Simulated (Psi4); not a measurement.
# triplet BI3: levels of theory compared

Wanted: a comparison of 3 runs (UHF/STO-3G, U-wB97X-V/def2-SVP, UHSE06/def2-SVP) of triplet BI3. 

The results are computed with Psi4 1.11.

2 further runs of the same task are left out: 2 set aside as unsound or not needed.

## (1) Starting point

The species is BI3 (4 atoms), meant as a triplet with charge 0. SMILES of the parent species: `IB(I)I`. Geometry: relaxed at PBE0-D4/def2-TZVP. That shape belongs to the parent species and isn't relaxed for this state.

Bond lengths: I1–B2 2.110 Å, B2–I3 2.110 Å, B2–I4 2.110 Å. Angles: I1–B2–I3 120.0°, I1–B2–I4 120.0°, I3–B2–I4 120.0°.

## (2) Energy and forces at UHF/STO-3G (run 1)

The input, bi3.in:

```
memory 1600 MB

molecule geom {
  0 3
  I     -1.308500    -0.295200     1.615600
  B      0.013900    -0.015100    -0.005100
  I      1.876800    -1.006300    -0.030300
  I     -0.526500     1.256300    -1.600500
  symmetry c1
}

set {
  reference uhf
  puream true
  e_convergence 1e-09
  d_convergence 1e-08
  scf_type pk
  maxiter 200
}

e_tot, wfn = gradient("scf/STO-3G", return_wfn=True)
oeprop(wfn, "MULLIKEN_CHARGES", "LOWDIN_CHARGES", "DIPOLE")
```

On the command line:

```sh
$ psi4 -n 1 bi3.in bi3.out
```

bi3.out:

```text
[...]
  Running in c1 symmetry.
[...]
  Nuclear repulsion = 1419.323456888699639
[...]
  Multiplicity = 3
[...]
  Nalpha       = 83
  Nbeta        = 81
[...]
    Number of basis functions: 86
[...]
   @UHF iter   1: -20576.29545366623279   -3.57397e+00   3.33486e-03 DIIS/ADIIS
[...]
   @UHF iter  12: -20576.37192871211300   -3.63798e-12   2.31589e-09 DIIS
[...]
   @S^2 Observed:                2.021065502E+00
[...]
  @UHF Final Energy: -20576.37192871211300
   => Energetics <=
    Nuclear Repulsion Energy =           1419.3234568886996385
    One-Electron Energy =              -31188.9565211677618208
    Two-Electron Energy =                9193.2611355669505429
    Total Energy =                     -20576.3719287121130037
  UHF NO Occupations:
  HONO-2 :   81  A 1.9921120
  HONO-1 :   82  A 1.0000000
[...]
  -Total Gradient:
     Atom            X                  Y                   Z
    ------   -----------------  -----------------  -----------------
       1        0.012123102920     0.002558732899    -0.014845978615
       2        0.000013436646     0.000002684577    -0.000003959943
       3       -0.017097612921     0.009095186645     0.000231540202
       4        0.004961074442    -0.011656604073     0.014618398550
[...]
 Multipole Moments:
 ------------------------------------------------------------------------------------
     Multipole            Electronic (a.u.)      Nuclear  (a.u.)        Total (a.u.)
 ------------------------------------------------------------------------------------
 L = 1.  Multiply by 2.5417464519 to convert [e a0] to [Debye]
 Dipole X            :         -0.0005099           -0.0000246           -0.0005345
 Dipole Y            :          0.0004104           -0.0000246            0.0003858
 Dipole Z            :         -0.0000595           -0.0000246           -0.0000841
 Magnitude           :                                                    0.0006645
[...]
  Mulliken Charges: (a.u.)
   Center  Symbol    Alpha    Beta     Spin     Total
       1     I    26.60471 26.32789  0.27683  0.06740
       2     B     3.18591  2.01620  1.16971 -0.20212
       3     I    26.60465 26.32806  0.27660  0.06729
       4     I    26.60472 26.32785  0.27687  0.06743
   Total alpha = 83.00000, Total beta = 81.00000, Total charge =  0.00000
  Lowdin Charges: (a.u.)
   Center  Symbol    Alpha    Beta     Spin     Total
       1     I    26.58129 26.28409  0.29720  0.13461
       2     B     3.25617  2.14759  1.10858 -0.40376
[...]
```

Run time: 9 s. Hardware: 1 thread of Intel Xeon Platinum 8375C at 2.90GHz (Ice Lake), shared host; peak memory 0.29 GiB.

## (3) The energy at U-wB97X-V/def2-SVP (core potential) (run 2)

The input, bi3.xyz:

```xyz
4
BI3
I     -1.308500    -0.295200     1.615600
B      0.013900    -0.015100    -0.005100
I      1.876800    -1.006300    -0.030300
I     -0.526500     1.256300    -1.600500
```

The input, run.py:

```python
import numpy as np
from ase.calculators.psi4 import Psi4
from ase.io import read

mol = read('bi3.xyz')
calc = Psi4(atoms=mol, method='wb97x-v', basis='def2-SVP', memory='1600MB', num_threads=1, charge=0, multiplicity=3, label='calc', reference='uks')
calc.psi4.set_options({'puream': True, 'e_convergence': 1e-09, 'd_convergence': 1e-08, 'scf_type': 'pk', 'dft_radial_points': 99, 'dft_spherical_points': 590, 'maxiter': 200})
mol.calc = calc

print(f'energy: {mol.get_potential_energy():.6f} eV')
```

On the command line:

```sh
$ python run.py
```

calc.dat:

```text
[...]
    !!!  WARNING: ECP capability is in beta. Please check occupations closely.  !!!
[...]
  Running in c1 symmetry.
[...]
  Nuclear repulsion =  365.474936253031046
[...]
  Multiplicity = 3
[...]
  Nalpha       = 41
  Nbeta        = 39
[...]
    Number of basis functions: 92
[...]
   @UKS iter   1:  -917.53152878404205   -9.04895e+00   6.90893e-03 DIIS/ADIIS
[...]
   @UKS iter  23:  -917.82077291240091   -1.17097e-11   6.31782e-09 DIIS
[...]
   @S^2 Observed:                2.012202398E+00
[...]
    Orbital Energies [Eh]
    ---------------------
    Alpha Occupied:
       1A     -6.973257     2A     -6.973241     3A     -6.973232
       4A     -6.913874     5A     -5.000831     6A     -5.000816
       7A     -5.000807     8A     -5.000024     9A     -5.000006
      10A     -4.999996    11A     -4.990743    12A     -4.990728
      13A     -4.990719    14A     -2.057414    15A     -2.057392
      16A     -2.057381    17A     -2.056707    18A     -2.056691
      19A     -2.056635    20A     -2.049142    21A     -2.049125
      22A     -2.049115    23A     -2.048106    24A     -2.048090
      25A     -2.048080    26A     -2.046113    27A     -2.046086
      28A     -2.046074    29A     -0.887436    30A     -0.844776
      31A     -0.844764    32A     -0.584480    33A     -0.477243
      34A     -0.477239    35A     -0.446325    36A     -0.394749
[...]
  @UKS Final Energy:  -917.82077291240091
   => Energetics <=
    Nuclear Repulsion Energy =            365.4749362530310464
    One-Electron Energy =               -2315.6055094951288993
    Two-Electron Energy =                1081.1992592366009376
    DFT Exchange-Correlation Energy =     -49.1900081117207719
    Empirical Dispersion Energy =           0.0000000000000000
    VV10 Nonlocal Energy =                  0.3005492048167536
    Total Energy =                       -917.8207729124009120
[...]
 Multipole Moments:
 ------------------------------------------------------------------------------------
     Multipole            Electronic (a.u.)      Nuclear  (a.u.)        Total (a.u.)
 ------------------------------------------------------------------------------------
 L = 1.  Multiply by 2.5417464519 to convert [e a0] to [Debye]
 Dipole X            :          0.0004353           -0.0001733            0.0002620
 Dipole Y            :          0.0000141           -0.0001733           -0.0001592
 Dipole Z            :          0.0003023           -0.0001733            0.0001290
 Magnitude           :                                                    0.0003326
[...]
```

The script printed:

```text
energy: -24975.175353 eV
```

Wall time 65 s (1 thread of Intel Xeon Platinum 8375C at 2.90GHz (Ice Lake), shared host); peak memory 0.84 GiB.

## (4) The energy at UHSE06/def2-SVP (core potential) (run 3)

The input, bi3.json:

```json
{
  "schema_name": "qcschema_input",
  "schema_version": 1,
  "molecule": {
    "schema_name": "qcschema_molecule",
    "schema_version": 2,
    "symbols": ["I", "B", "I", "I"],
    "geometry": [-2.47270663, -0.55784715, 3.05304153, 0.02626719, -0.02853486, -0.0096376, 3.54663799, -1.9016314, -0.0572587, -0.9949408, 2.37406293, -3.02450666],
    "molecular_charge": 0,
    "molecular_multiplicity": 3,
    "fix_symmetry": "c1",
    "fix_com": true,
    "fix_orientation": true
  },
  "driver": "energy",
  "model": {
    "method": "hse06",
    "basis": "def2-SVP"
  },
  "keywords": {
    "reference": "uks",
    "puream": true,
    "e_convergence": 1e-09,
    "d_convergence": 1e-08,
    "scf_type": "pk",
    "dft_radial_points": 99,
    "dft_spherical_points": 590,
    "maxiter": 200,
    "scf_properties": ["LOWDIN_CHARGES", "DIPOLE", "MULLIKEN_CHARGES"]
  }
}
```

On the command line:

```sh
$ psi4 --qcschema bi3.json -n 1 --memory 1600MB
```

stdout:

```text
[...]
    !!!  WARNING: ECP capability is in beta. Please check occupations closely.  !!!
[...]
  Running in c1 symmetry.
[...]
  Nuclear repulsion =  365.474936536145549
[...]
  Multiplicity = 3
[...]
  Nalpha       = 41
  Nbeta        = 39
[...]
    Number of basis functions: 92
[...]
   @UKS iter   1:  -917.56134107900516   -7.78789e+00   7.69242e-03 DIIS/ADIIS
[...]
   @UKS iter  21:  -917.89054913608527    3.76190e-10   3.04102e-09 DIIS
[...]
   @S^2 Observed:                2.008650984E+00
[...]
  @UKS Final Energy:  -917.89054913608527
   => Energetics <=
    Nuclear Repulsion Energy =            365.4749365361455489
    One-Electron Energy =               -2315.6771449150451190
    Two-Electron Energy =                1087.4550975015258700
    DFT Exchange-Correlation Energy =     -55.1434382587116190
    Empirical Dispersion Energy =           0.0000000000000000
    VV10 Nonlocal Energy =                  0.0000000000000000
    Total Energy =                       -917.8905491360852693
[...]
 Multipole Moments:
 ------------------------------------------------------------------------------------
     Multipole            Electronic (a.u.)      Nuclear  (a.u.)        Total (a.u.)
 ------------------------------------------------------------------------------------
 L = 1.  Multiply by 2.5417464519 to convert [e a0] to [Debye]
 Dipole X            :         -2.1059452            2.1061000            0.0001548
 Dipole Y            :          2.2780267           -2.2780648           -0.0000381
 Dipole Z            :          0.7663071           -0.7662837            0.0000233
 Magnitude           :                                                    0.0001611
[...]
  Mulliken Charges: (a.u.)
   Center  Symbol    Alpha    Beta     Spin     Total
       1     I    12.62620 12.26035  0.36585  0.11344
       2     B     3.12140  2.21899  0.90240 -0.34039
       3     I    12.62620 12.26030  0.36591  0.11350
       4     I    12.62620 12.26036  0.36584  0.11345
   Total alpha = 41.00000, Total beta = 39.00000, Total charge =  0.00000
  Lowdin Charges: (a.u.)
   Center  Symbol    Alpha    Beta     Spin     Total
       1     I    12.54310 12.13691  0.40619  0.31999
       2     B     3.37071  2.58933  0.78138 -0.96005
[...]
```

The result, in JSON:

```text
{
 "driver": "energy",
 "model": {
  "method": "hse06",
  "basis": "def2-SVP"
 },
 "success": true,
 "return_result": -917.8905491360853,
 "properties": {
  "calcinfo_nbasis": 92,
  "calcinfo_nmo": 92,
  "calcinfo_nalpha": 41,
  "calcinfo_nbeta": 39,
  "calcinfo_natom": 4,
  "nuclear_repulsion_energy": 365.47493653614555,
  "return_energy": -917.8905491360853,
  "scf_one_electron_energy": -2315.677144915045,
  "scf_two_electron_energy": 1087.4550975015259,
  "scf_xc_energy": -55.14343825871162,
  "scf_dipole_moment": [0.00015477742597536093, -3.805981288351745e-05, 2.3336222676029195e-05],
  "scf_total_energy": -917.8905491360853,
  "scf_iterations": 21
 }
}
```

Run time: 43 s. Hardware: 1 thread of Intel Xeon Platinum 8375C at 2.90GHz (Ice Lake), shared host; peak memory 0.83 GiB.

## (5) All runs side by side

```
run                                level      task  core potential    energy (Eh)  dipole moment (D)  HOMO energy (eV)  LUMO energy (eV)  wall time
  1                           UHF/STO-3G  gradient            none  -20576.371929               0.00             -4.53             -1.84        9 s
  2  U-wB97X-V/def2-SVP (core potential)    energy            def2    -917.820773               0.00             -6.15             -4.79       65 s
  3     UHSE06/def2-SVP (core potential)    energy            def2    -917.890549               0.00             -3.75                 –       43 s
```

## (6) Summary of results

| quantity | value |
| --- | --- |
| run 3: total energy | -917.89055 Eh |
| run 3: dipole moment | 0.00 D |
| run 3: HOMO energy (highest over α and β) | -3.75 eV |
| run 3: ⟨S²⟩ | 2.009 |

Totals of different functionals can't be ranked against each other. Some runs of one species differ in core potentials or relativity; totals across that change don't compare. In run 1 the basis is minimal, so the values are rough. In run 1 relativity is left out where basis or elements ask for it. All runs together took 2 min, the longest 65 s.
